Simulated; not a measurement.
# Ga2Sb3: a trial structure relaxed, part 2 of 2

Where does Ga2Sb3 go from the start given, A-type sesquioxide type (P-3m1, No. 164)?

DFT PBE, scalar-relativistic, plane waves, PAW. The steps go on from the part before.

## 4. The relaxation

The input, input.yaml:

```yaml
crystal:
  lattice:
    - [4.6978940825, 0.0, 0.0]
    - [-2.3489470413, 4.0684956197, 0.0]
    - [0.0, 0.0, 7.223617489]
  atoms:
    - { symbol: Ga, position: [0.3333333333, 0.6666666667, 0.1643985861] }
    - { symbol: Ga, position: [0.6666666667, 0.3333333333, 0.8356014139] }
    - { symbol: Sb, position: [0.0, 0.0, 0.0] }
    - { symbol: Sb, position: [0.3333333333, 0.6666666667, 0.5910838642] }
    - { symbol: Sb, position: [0.6666666667, 0.3333333333, 0.4089161358] }
basis:
  ecutwfc: 420
kpoints:
  mp_grid: { grid: [12, 12, 6] }
hamiltonian:
  xc: pbe
scf:
  occupations: { method: gaussian, width: 0.1 }
output:
  forces: true
  stress: true
  eigenvalues: true
relax:
  adjacent_minimum: "off"
  f_tol: 0.01
  max_steps: 80
  cell: { stress_tol: 0.05 }
```

On the command line:

```console
$ dft run input.yaml --threads 1 --pin off --max-ram 2560MiB --backend cpu --events-out ev --progress --plain --runs-dir out
```

The log of the run:

```text
Warning: RAYON_NUM_THREADS=1 ignored (pool sized by the plan → 1); use --threads N
Engine: dft, x86_64-unknown-linux-gnu
Pseudopotentials: kind: paw
Pseudopotential: Ga, paw, valence charge 13, recommended cutoff 420 eV (normal), Ga.paw
Pseudopotential: Sb, paw, valence charge 15, recommended cutoff 420 eV (normal), Sb.paw
Functional definition: PBE
  parameter kappa = 0.804
  parameter beta = 0.06672455060314922
  exchange = pbe_x(kappa = kappa, mu = beta*pi^2/3)
  correlation = pbe_c(beta = beta)
Crystal: 5 atoms, lattice volume = 138.068 Å³
Basis set: ecut = 420 eV, 2683 PW (Γ), exchange–correlation on 64×64×100 points (8 copies of the dense FFT grid, shifted against one another)
Bands: 43, of which v1, the nominal top of the filled ones, is band 36 counted from 1 (35 counted from 0)
Symmetry: 12 space group operations
Space group: P-3m1 (ITA 164), of the structure as read, at distance tolerance 5.2e-5 Å
k-points: 100 of 864
Non-local potential: Ga, projectors of the file, l = 0: 2, l = 1: 2, l = 2: 3, l = 3: 1
Non-local potential: Sb, projectors of the file, l = 0: 2, l = 1: 2, l = 2: 2, l = 3: 2
PAW form: soft (Blöchl's): semilocal exchange-correlation on the pseudo side does not see the compensation charge
PAW one-centre angular grid: Ga, 590 points (default); XC on 64 Gauss nodes
PAW one-centre angular grid: Sb, 590 points (default); XC on 64 Gauss nodes
Initial density: superposition of atomic densities (neutral atoms: chi_scale 0, normalization atom), corrected by the library's trained network
Initial wavefunctions: pseudopotential atomic-orbital guess
Functional: x = pbe(κ = 0.804, μ = 0.2195149727645171), c = pbe(β = 0.06672455060314922)
SCF iter   1: F=—  HF=-27018.841497 eV  |F-HF|=—  |Δ(HF+E_count)|=         —  Δρ=1.19e-3  dr2=3.10e-3  ethr=1.77e-3  ⟨swp⟩=6.6  Hψ=16630  notcnv=0
preconditioner: auto → LDOS  [metal: Δε(μ)=0.025 eV  Ē_g=12.389 eV  σ=0.100 eV  W_gap=0.14  n_scr=34 (ndim 8)  ℏωp=20.2 eV  f_vac=0.019  D(μ)=3.30/eV (n_scr^D=22)  β→1.0]
SCF iter   2: F=—  HF=-27018.839602 eV  |F-HF|=—  |Δ(HF+E_count)|=   1.90e-3  Δρ=1.01e-3  dr2=9.18e-4  ethr=4.37e-6  ⟨swp⟩=2.0  Hψ=8719  notcnv=0
SCF iter   3: F=—  HF=-27018.839080 eV  |F-HF|=—  |Δ(HF+E_count)|=   5.22e-4  Δρ=1.81e-4  dr2=5.74e-5  ethr=1.29e-6  ⟨swp⟩=2.0  Hψ=7702  notcnv=0
SCF iter   4: F=—  HF=-27018.839092 eV  |F-HF|=—  |Δ(HF+E_count)|=   1.18e-5  Δρ=1.15e-4  dr2=1.88e-5  ethr=8.09e-8  ⟨swp⟩=2.0  Hψ=7706  notcnv=0
SCF iter   5: F=—  HF=-27018.839082 eV  |F-HF|=—  |Δ(HF+E_count)|=   9.81e-6  Δρ=5.16e-5  dr2=2.60e-6  ethr=2.65e-8  ⟨swp⟩=2.0  Hψ=7390  notcnv=0
SCF iter   6: F=—  HF=-27018.839081 eV  |F-HF|=—  |Δ(HF+E_count)|=   7.64e-7  Δρ=1.71e-5  dr2=3.76e-7  ethr=3.66e-9  ⟨swp⟩=2.0  Hψ=7705  notcnv=0
SCF iter   7: F=-27018.839081 eV  HF=-27018.839081 eV  |F-HF|=4.38e-8  |Δ(HF+E_count)|=   1.63e-7  Δρ=6.47e-6  dr2=4.92e-8  ethr=1.41e-10  ⟨swp⟩=9.6  Hψ=19388  notcnv=0
SCF 1 converged in 7 iterations: F = -27018.839081 eV  dr2 = 4.92e-8
relax step   1: F+E_penalty+E_count = -27018.83908128 eV  Δ(F+E_penalty+E_count) = +0.000e0 eV  max|allowed force component| = 2.691e-2 eV/Å  Δτ_max = 0.0000 Å  P = +0.082 GPa  Ω = 138.068 Å³  (7 SCF iters, dr2 threshold 1.00e-7 eV, accepted)
Crystal: 5 atoms, lattice volume = 138.187 Å³
Initial density: handed on by an earlier stage of this run
Initial wavefunctions: those handed on with the density
iter 1 solved again at ethr=7.84e-7 eV; its pass at ethr=3.10e-3 eV (dr2=5.57e-4 eV) is discarded
SCF iter   1: F=—  HF=-27018.840985 eV  |F-HF|=—  |Δ(HF+E_count)|=         —  Δρ=5.19e-4  dr2=5.09e-4  ethr=7.84e-7  ⟨swp⟩=3.0  Hψ=20969  notcnv=0
preconditioner: auto → LDOS  [metal: Δε(μ)=0.027 eV  Ē_g=12.395 eV  σ=0.100 eV  W_gap=0.15  n_scr=34 (ndim 8)  ℏωp=20.2 eV  f_vac=0.021  D(μ)=3.21/eV (n_scr^D=22)  β→1.0]
SCF iter   2: F=—  HF=-27018.840918 eV  |F-HF|=—  |Δ(HF+E_count)|=   6.68e-5  Δρ=2.72e-4  dr2=1.33e-4  ethr=7.17e-7  ⟨swp⟩=2.0  Hψ=6364  notcnv=0
SCF iter   3: F=—  HF=-27018.840880 eV  |F-HF|=—  |Δ(HF+E_count)|=   3.78e-5  Δρ=3.98e-5  dr2=7.09e-6  ethr=1.88e-7  ⟨swp⟩=2.0  Hψ=6354  notcnv=0
SCF iter   4: F=—  HF=-27018.840876 eV  |F-HF|=—  |Δ(HF+E_count)|=   4.96e-6  Δρ=1.82e-5  dr2=5.14e-7  ethr=9.99e-9  ⟨swp⟩=2.0  Hψ=6355  notcnv=0
SCF iter   5: F=-27018.840875 eV  HF=-27018.840875 eV  |F-HF|=9.77e-8  |Δ(HF+E_count)|=   1.78e-7  Δρ=7.84e-6  dr2=6.37e-8  ethr=1.13e-10  ⟨swp⟩=7.0  Hψ=20250  notcnv=0
SCF 2 converged in 5 iterations: F = -27018.840875 eV  dr2 = 6.37e-8
relax step   2: F+E_penalty+E_count = -27018.84087525 eV  Δ(F+E_penalty+E_count) = -1.794e-3 eV  max|allowed force component| = 1.513e-2 eV/Å  Δτ_max = 0.0121 Å  P = -0.058 GPa  Ω = 138.187 Å³  energy of the carried Pulay correction = -2.483e-5 eV  (5 SCF iters, dr2 threshold 8.00e-8 eV, accepted)
Crystal: 5 atoms, lattice volume = 137.702 Å³
Basis set: ecut = 420 eV, 2657 PW (Γ), exchange–correlation on 64×64×100 points (8 copies of the dense FFT grid, shifted against one another)
iter 1 solved again at ethr=3.21e-6 eV; its pass at ethr=3.10e-3 eV (dr2=2.28e-3 eV) is discarded
SCF iter   1: F=—  HF=-27018.843625 eV  |F-HF|=—  |Δ(HF+E_count)|=         —  Δρ=1.07e-3  dr2=2.20e-3  ethr=3.21e-6  ⟨swp⟩=2.0  Hψ=23575  notcnv=0
preconditioner: auto → LDOS  [metal: Δε(μ)=0.027 eV  Ē_g=12.399 eV  σ=0.100 eV  W_gap=0.15  n_scr=34 (ndim 8)  ℏωp=20.3 eV  f_vac=0.022  D(μ)=3.05/eV (n_scr^D=22)  β→1.0]
SCF iter   2: F=—  HF=-27018.843335 eV  |F-HF|=—  |Δ(HF+E_count)|=   2.90e-4  Δρ=5.52e-4  dr2=5.64e-4  ethr=3.10e-6  ⟨swp⟩=2.0  Hψ=6362  notcnv=0
SCF iter   3: F=—  HF=-27018.843178 eV  |F-HF|=—  |Δ(HF+E_count)|=   1.57e-4  Δρ=8.07e-5  dr2=3.45e-5  ethr=7.94e-7  ⟨swp⟩=2.0  Hψ=6355  notcnv=0
SCF iter   4: F=—  HF=-27018.843166 eV  |F-HF|=—  |Δ(HF+E_count)|=   1.25e-5  Δρ=4.73e-5  dr2=2.42e-6  ethr=4.85e-8  ⟨swp⟩=2.0  Hψ=6361  notcnv=0
SCF iter   5: F=—  HF=-27018.843164 eV  |F-HF|=—  |Δ(HF+E_count)|=   1.56e-6  Δρ=1.41e-5  dr2=2.63e-7  ethr=3.41e-9  ⟨swp⟩=2.0  Hψ=6357  notcnv=0
SCF iter   6: F=-27018.843164 eV  HF=-27018.843164 eV  |F-HF|=6.37e-9  |Δ(HF+E_count)|=   7.55e-8  Δρ=3.39e-6  dr2=1.85e-8  ethr=2.04e-10  ⟨swp⟩=6.8  Hψ=17662  notcnv=0
SCF 3 converged in 6 iterations: F = -27018.843164 eV  dr2 = 1.85e-8
relax step   3: F+E_penalty+E_count = -27018.84316392 eV  Δ(F+E_penalty+E_count) = -2.289e-3 eV  max|allowed force component| = 5.043e-2 eV/Å  Δτ_max = 0.0265 Å  P = -0.032 GPa  Ω = 137.702 Å³  energy of the carried Pulay correction = +7.621e-5 eV  (6 SCF iters, dr2 threshold 1.45e-7 eV, accepted)
[... 11 lines left out ...]
relax step   4: F+E_penalty+E_count = -27018.84486955 eV  Δ(F+E_penalty+E_count) = -1.706e-3 eV  max|allowed force component| = 6.041e-2 eV/Å  Δτ_max = 0.0168 Å  P = -0.103 GPa  Ω = 137.717 Å³  energy of the carried Pulay correction = +7.311e-5 eV  (6 SCF iters, dr2 threshold 1.59e-7 eV, accepted)
[... 10 lines left out ...]
relax step   5: F+E_penalty+E_count = -27018.84619503 eV  Δ(F+E_penalty+E_count) = -1.325e-3 eV  max|allowed force component| = 2.737e-2 eV/Å  Δτ_max = 0.0374 Å  P = -0.044 GPa  Ω = 138.344 Å³  energy of the carried Pulay correction = -5.742e-5 eV  (6 SCF iters, dr2 threshold 2.28e-7 eV, accepted)
[... 10 lines left out ...]
relax step   6: F+E_penalty+E_count = -27018.84568723 eV  Δ(F+E_penalty+E_count) = +5.078e-4 eV  max|allowed force component| = 5.112e-2 eV/Å  Δτ_max = 0.0327 Å  P = +0.001 GPa  Ω = 138.171 Å³  energy of the carried Pulay correction = -2.152e-5 eV  (6 SCF iters, dr2 threshold 4.68e-8 eV, rejected (line search))
[... 12 lines left out ...]
relax step   7: F+E_penalty+E_count = -27018.84661025 eV  Δ(F+E_penalty+E_count) = -4.152e-4 eV  max|allowed force component| = 1.480e-3 eV/Å  Δτ_max = 0.0131 Å  P = -0.006 GPa  Ω = 138.136 Å³  energy of the carried Pulay correction = -1.433e-5 eV  (8 SCF iters, accepted)
Basis set: ecut = 420 eV, 2657 PW (Γ), exchange–correlation on 64×64×96 points (8 copies of the dense FFT grid, shifted against one another)
Initial wavefunctions: pseudopotential atomic-orbital guess (no wavefunctions were taken with the density)
iter 1 solved again at ethr=4.34e-7 eV; its pass at ethr=3.10e-3 eV (dr2=3.08e-4 eV) is discarded
SCF iter   1: F=—  HF=-27018.845602 eV  |F-HF|=—  |Δ(HF+E_count)|=         —  Δρ=2.37e-4  dr2=1.80e-6  ethr=4.34e-7  ⟨swp⟩=3.1  Hψ=26303  notcnv=0
preconditioner: auto → LDOS  [metal: Δε(μ)=0.007 eV  Ē_g=12.395 eV  σ=0.100 eV  W_gap=0.04  n_scr=34 (ndim 8)  ℏωp=20.2 eV  f_vac=0.022  D(μ)=2.89/eV (n_scr^D=22)  β→1.0]
SCF iter   2: F=—  HF=-27018.846556 eV  |F-HF|=—  |Δ(HF+E_count)|=   9.54e-4  Δρ=3.85e-6  dr2=3.36e-8  ethr=2.54e-9  ⟨swp⟩=2.8  Hψ=8134  notcnv=0
SCF iter   3: F=—  HF=-27018.846556 eV  |F-HF|=—  |Δ(HF+E_count)|=   1.17e-9  Δρ=1.33e-6  dr2=3.88e-9  ethr=4.73e-11  ⟨swp⟩=2.0  Hψ=7274  notcnv=0
SCF iter   4: F=—  HF=-27018.846556 eV  |F-HF|=—  |Δ(HF+E_count)|=   1.05e-9  Δρ=1.13e-6  dr2=2.22e-9  ethr=5.47e-12  ⟨swp⟩=2.0  Hψ=7863  notcnv=0
SCF iter   5: F=—  HF=-27018.846556 eV  |F-HF|=—  |Δ(HF+E_count)|=  7.93e-10  Δρ=2.73e-7  dr2=9.14e-11  ethr=3.13e-12  ⟨swp⟩=2.0  Hψ=7855  notcnv=0
SCF iter   6: F=-27018.846556 eV  HF=-27018.846556 eV  |F-HF|=2.55e-11  |Δ(HF+E_count)|=  7.28e-12  Δρ=1.29e-7  dr2=1.93e-11  ethr=1.00e-12  ⟨swp⟩=5.1  Hψ=14691  notcnv=0
SCF 8 converged in 6 iterations: F = -27018.846556 eV  dr2 = 1.93e-11
relax step   8: F+E_penalty+E_count = -27018.84655580 eV  Δ(F+E_penalty+E_count) = +5.445e-5 eV  max|allowed force component| = 1.499e-3 eV/Å  Δτ_max = 0.0000 Å  P = -0.007 GPa  Ω = 138.136 Å³  stress off target by 1.04e-2 GPa  SCF on the basis re-selected at this cell (its energy is not comparable with the rows above)  (6 SCF iters)
basis re-selected at this cell: Δ(F+E_penalty+E_count) = +5.445e-5 eV, ΔP = -0.001 GPa vs the last step (what re-selecting the basis moved, of the pressure what is left beyond the Pulay correction that the steps carried, after the strain that the cell walked since its last selection, with what the two solves' SCF thresholds leave and, on support functions, any second-order correction that the steps lacked; it is no measure of the basis error at this ecutwfc). The dense FFT grid was sized anew with the basis: this SCF ran on 32×32×48 points, the steps before it on 32×32×50, so part of this shift can come from that change (see relax.cell in the input reference). This SCF's stress stands 1.04e-2 GPa from its target on what of the cell is left free (relax.cell.stress_tol is 5.00e-2 GPa) and its largest allowed force component is 1.50e-3 eV/Å (relax.f_tol is 1.00e-2 eV/Å): within both
SCF converged after 6 iterations
Free energy (F): -27018.846556 eV
Harris-Foulkes:  -27018.846556 eV  (|F-HF|=2.55e-11)
Internal energy: -27018.832108 eV  (E = F + TS)
E sigma→0 (E₀):  -27018.839332 eV
Entropy (-TS):   -0.014447 eV (-2.889 meV/atom)
Fermi energy:    8.876960 eV
--- Per-component energies (eV) ---
  E_band       = -642.801375
  E_kinetic    = 846.942817
  E_local      = -8837.651362  (includes V_loc(G=0)·N_el)
  E_nonlocal   = 1928.924227
  E_hartree    = 4055.916783
  E_xc         = -552.860195
  E_vxc        = -403.075294  (∫ρ·V_xc dr)
  E_paw        = -17694.295336  (= ΣΔE_a)
  E_vpaw       = -2289.775412  (= ΣTr[D̂ρ^β])
  E_aug_tail   = -0.000230  (compensation charges beyond the density's cutoff)
  E_ewald      = -6765.808812
  E_smearing   = -0.014447  (= −TS)
  E_closure    = 0.000000  (closes the sum)
  Σ components = -27018.846556   (vs F -27018.846556, Δ=0.00e0)
--- Forces (eV/Å), atoms counted from 1 ---
  atom   1  Ga     0.00000000    -0.00000000     0.00149944
  atom   2  Ga    -0.00000000     0.00000000    -0.00149944
  atom   3  Sb    -0.00000000    -0.00000000     0.00000000
  atom   4  Sb     0.00000000    -0.00000000    -0.00077351
  atom   5  Sb    -0.00000000     0.00000000     0.00077351
  max |Σ_I F_I| component: 6.94e-17 eV/Å
--- Stress (GPa, compression-positive) ---
       -0.010359       0.000000       0.000000
        0.000000      -0.010359      -0.000000
        0.000000      -0.000000      -0.001199
  P = ⅓ Tr σ = -0.0073 GPa (-0.073 kbar)
--- Band table (eV; the first three rows and the last of 100) ---
  k-point 0: bands = ["-20.4367", "-20.4367", "-20.3944", "-20.3944", "-20.3374", "-20.3211", "-20.3211", "-20.3200", "-20.2857", "-20.2857", "-20.0002", "-20.0002", "-19.9627", "-19.9627", "-19.9529", "-5.9843", "-5.9828", "-5.9828", "-5.9775", "-5.9775", "-5.9687", "-5.9488", "-5.9488", "-5.9267", "-5.9267", "-3.0135", "-0.9725", "1.2973", "3.7632", "6.0714", "6.3301", "6.3301", "7.3679", "7.3679", "8.6853", "8.7452", "9.7202", "9.7202", "9.7587", "10.2125", "10.2125", "11.1191", "12.3301"]
  k-point 1: bands = ["-20.4367", "-20.4367", "-20.3944", "-20.3944", "-20.3374", "-20.3211", "-20.3211", "-20.3200", "-20.2857", "-20.2857", "-20.0002", "-20.0002", "-19.9627", "-19.9627", "-19.9529", "-5.9854", "-5.9832", "-5.9832", "-5.9773", "-5.9773", "-5.9673", "-5.9486", "-5.9486", "-5.9267", "-5.9267", "-2.9574", "-1.1847", "1.5637", "3.8322", "5.8946", "6.3561", "6.3561", "7.3893", "7.3893", "8.2946", "8.6783", "9.5135", "9.5135", "10.0562", "10.1401", "10.1401", "11.3314", "12.6907"]
  k-point 2: bands = ["-20.4366", "-20.4366", "-20.3944", "-20.3944", "-20.3374", "-20.3211", "-20.3211", "-20.3199", "-20.2858", "-20.2858", "-20.0002", "-20.0002", "-19.9627", "-19.9627", "-19.9529", "-5.9871", "-5.9838", "-5.9838", "-5.9771", "-5.9771", "-5.9650", "-5.9483", "-5.9483", "-5.9268", "-5.9268", "-2.8149", "-1.5698", "2.0414", "4.0898", "5.3748", "6.4117", "6.4117", "7.4349", "7.4349", "8.0038", "8.2916", "9.1896", "9.1896", "9.9761", "9.9761", "10.4541", "11.9167", "13.5220"]
  k-point 99: bands = ["-20.4501", "-20.3837", "-20.3837", "-20.3648", "-20.3648", "-20.3509", "-20.3484", "-20.2988", "-20.2988", "-20.2871", "-19.9995", "-19.9995", "-19.9630", "-19.9630", "-19.9520", "-5.9999", "-5.9743", "-5.9743", "-5.9692", "-5.9692", "-5.9680", "-5.9567", "-5.9460", "-5.9460", "-5.9296", "-0.7313", "-0.7313", "-0.2094", "2.2257", "2.2257", "4.2345", "7.1197", "7.1197", "8.0513", "8.0513", "8.0763", "9.5943", "10.5593", "10.5593", "11.9584", "11.9584", "13.0366", "13.4712"]
--- Relaxed structure (7 steps of the walk, 6 accepted, 1 SCFs on fresh bases) ---
  F+E_penalty+E_count = -27018.84655580 eV   max|allowed force component| = 1.499e-3 eV/Å   (the final SCF, on the basis selected at the relaxed cell)
  cell:  # Å, volume = 138.1364 Å³
    - [4.778247141219402, 2.936126634497961e-11, -2.916207088960974e-29]
    - [-2.3891235706351286, 4.138083409841691, 1.7735501578695457e-32]
    - [-4.48290196488399e-29, -2.585445890204709e-29, 6.9861896934583525]
  atoms:
    - { symbol: Ga, position: [0.33333333333333326, 0.6666666666666665, 0.15605680580169776] }
    - { symbol: Ga, position: [0.6666666666666665, 0.33333333333333326, 0.843943194198302] }
    - { symbol: Sb, position: [-1.657194081326174e-34, -8.832226223408806e-35, -4.802921745561456e-20] }
    - { symbol: Sb, position: [0.33333333333333326, 0.6666666666666665, 0.5880523654136899] }
    - { symbol: Sb, position: [0.6666666666666665, 0.33333333333333326, 0.41194763458631006] }
```

Run time: 4.6 min. Hardware: 1 thread of Intel Xeon Platinum 8259CL at 2.50GHz (Skylake/Cascade Lake), shared host; peak memory 0.76 GiB.

Step by step:

```csv
step,E - E(step 1) (eV/cell),largest force component (eV/Å),pressure (GPa),volume (Å³)
1,0.0000,0.0269,0.08,138.07
2,-0.0018,0.0151,-0.06,138.19
3,-0.0041,0.0504,-0.03,137.70
4,-0.0058,0.0604,-0.10,137.72
5,-0.0071,0.0274,-0.04,138.34
6,-0.0066,0.0511,0.00,138.17
7,-0.0075,0.0015,-0.01,138.14
8,-0.0075,0.0015,-0.01,138.14
```

Step 1 is the start. Step 8 repeats the geometry before it on a plane-wave basis chosen anew for that cell, so its energy need not be comparable with the rows above. Step 6 was tried and not accepted.

|  | before | after | change |
| --- | --- | --- | --- |
| a (Å) | 4.698 | 4.778 | +1.7 % |
| b (Å) | 4.698 | 4.778 | +1.7 % |
| c (Å) | 7.224 | 6.986 | -3.3 % |
| volume (Å³/atom) | 27.61 | 27.63 | 0.0 % |
| shortest distance (Å) | 2.961 | 2.966 | +0.2 % |
| space group (0.01 Å) | P-3m1 | P-3m1 | same |

The run keeps the 12 symmetry operations of the start, so it could not have lowered the symmetry.

## 5. Results

The summary covers parts 1 to 2. Changes of volume or cell count from the first structure of part 1.

Formation energies count from the elements, computed with the same settings in runs not shown here.

```
                          quantity                                                                       value
                              cell  a = 4.778 Å, b = 4.778 Å, c = 6.986 Å, α = 90.00°, β = 90.00°, γ = 120.00°
                       space group                                                             P-3m1 (No. 164)
                            volume                                                               27.63 Å³/atom
                   gap on the mesh                                                                none (metal)
formation energy from the elements                                                              +0.133 eV/atom
```

**Reading.** The space group stayed P-3m1, and from the first guess the volume went from 23.22 to 27.63 Å³/atom. The formation energy of +0.13 eV/atom is positive, so the elements lie lower than this structure; another structure of the compound can lie lower. The runs treat Sb without spin-orbit coupling.
